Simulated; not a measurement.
**F2GeH4Si: vertical energies of changing the electron count, by script**

What does it cost to change the electron count of F2GeH4Si? Aim: vertical energies of changing the electron count, for F2GeH4Si, run from a script.

Computed with the Python package of the program. Level of theory: PBE/def2-SVPD.

**1. The system**

Bond lengths: F1–Ge2 1.803 Å, Ge2–F3 1.750 Å, Ge2–Si4 2.236 Å, Ge2–H5 1.568 Å, Si4–H6 1.489 Å, Si4–H7 1.472 Å, Si4–H8 1.486 Å. Angles: F1–Ge2–F3 110.5°, F1–Ge2–Si4 111.1°, F1–Ge2–H5 108.2°, F3–Ge2–Si4 108.2°, F3–Ge2–H5 109.7°, Si4–Ge2–H5 109.2°, Ge2–Si4–H6 111.9°, Ge2–Si4–H7 111.8°, Ge2–Si4–H8 110.5°, H6–Si4–H7 107.5°, H6–Si4–H8 107.3°, H7–Si4–H8 107.7°.

No structure file is read: the coordinates are typed or built in the script.

**2. The code**

The input, run_ip.py:

```python
# -*- coding: utf-8 -*-
import dft as az


def total_energy(molecule, charge=0, unpaired=0):
    calc = (
        molecule.calculation()
        .basis(gaussian="def2-SVPD")
        .functional("pbe")
        .scf(lower_state_search="off")
    )
    if charge:
        calc = calc.charge(charge)
    if unpaired:
        calc = calc.spin("collinear", total=unpaired)
    report = calc.run(threads=1, pin="off").report
    if report["published_state_doubts"]:
        print("  doubts:", report["published_state_doubts"])
    return report["free_energy_ev"]


def main():
    geometry_ang = [
        ("F", (1.592, -1.0172, 1.5247)),
        ("Ge", (1.112, -0.0011, 0.1151)),
        ("F", (1.6137, 1.6576, 0.3565)),
        ("Si", (-1.105, -0.0237, -0.1775)),
        ("H", (1.8062, -0.5816, -1.1653)),
        ("H", (-1.6234, -1.4041, -0.3879)),
        ("H", (-1.5102, 0.7838, -1.3397)),
        ("H", (-1.7932, 0.5293, 1.0183)),
    ]
    geometry = az.Crystal.molecule()
    for symbol, xyz in geometry_ang:
        geometry = geometry.atom(symbol, xyz)

    parent = total_energy(geometry, 0, 0)
    cation = total_energy(geometry, 1, 1)
    print(f"E(N)   = {parent:.5f} eV")
    print(f"E(N-1) = {cation:.5f} eV  (1 unpaired)")
    print(f"vertical ionisation energy {cation - parent:.3f} eV")


if __name__ == "__main__":
    main()
```

**3. What the engine is handed**

The engine receives this input (first run):

```yaml
crystal:
  periodic: [false, false, false]
  atoms:
    - { symbol: F, position_ang: [1.592, -1.0172, 1.5247] }
    - { symbol: Ge, position_ang: [1.112, -0.0011, 0.1151] }
    - { symbol: F, position_ang: [1.6137, 1.6576, 0.3565] }
    - { symbol: Si, position_ang: [-1.105, -0.0237, -0.1775] }
    - { symbol: H, position_ang: [1.8062, -0.5816, -1.1653] }
    - { symbol: H, position_ang: [-1.6234, -1.4041, -0.3879] }
    - { symbol: H, position_ang: [-1.5102, 0.7838, -1.3397] }
    - { symbol: H, position_ang: [-1.7932, 0.5293, 1.0183] }
basis:
  gaussian:
    orbitals: def2-SVPD
hamiltonian:
  xc: pbe
scf:
  lower_state_search: "off"
```

**4. Running it**

Started as:

```
python run_ip.py
```

The log of the run:

```text
E(N)   = -69865.05735 eV
E(N-1) = -69854.26843 eV  (1 unpaired)
vertical ionisation energy 10.789 eV
```

It took 7.9 s on 1 thread of Arm Neoverse V1, shared host; peak memory 0.24 GiB.

**5. What changed from run to run**

The engine's inputs for the other runs:

Run 2, against run 1:

```diff
@@ -16,0 +17,4 @@
+magnetization:
+  spin_polarized: true
+  initial_magnetization: 1.0
+total_charge: 1.0
```

Lines on the test bed's own set-up are left out of the output.

A comment line of the script is reworded here; the code is as run.

**6. What each run gave**

One row for each of the 2 runs:

```csv
run,system,unpaired or total moment,energy (eV),<S²>,SCF cycles,CPU time (s)
1,F2GeH4Si,not set,-69865.0573,0.00,18,2.3
2,"F2GeH4Si, charge +1",1,-69854.2684,0.75,27,5.1
```

Totals carry meaning only in balanced differences at one level of theory.

**7. Outcome**

| quantity | value |
| --- | --- |
| vertical ionisation energy | 10.789 eV |
| runs compared | 2 |

**Reading.** The ionisation energy is a difference of two total energies at the neutral geometry. At this unrelaxed geometry removing an electron costs 10.79 eV. The geometry is a force-field or estimated start, not a minimum of this method, and the basis set is short of its limit. All parts are taken at fixed geometry, without zero-point energy. At an unrelaxed start these energies can be a whole eV from those at the minimum, and a small affinity can change sign.
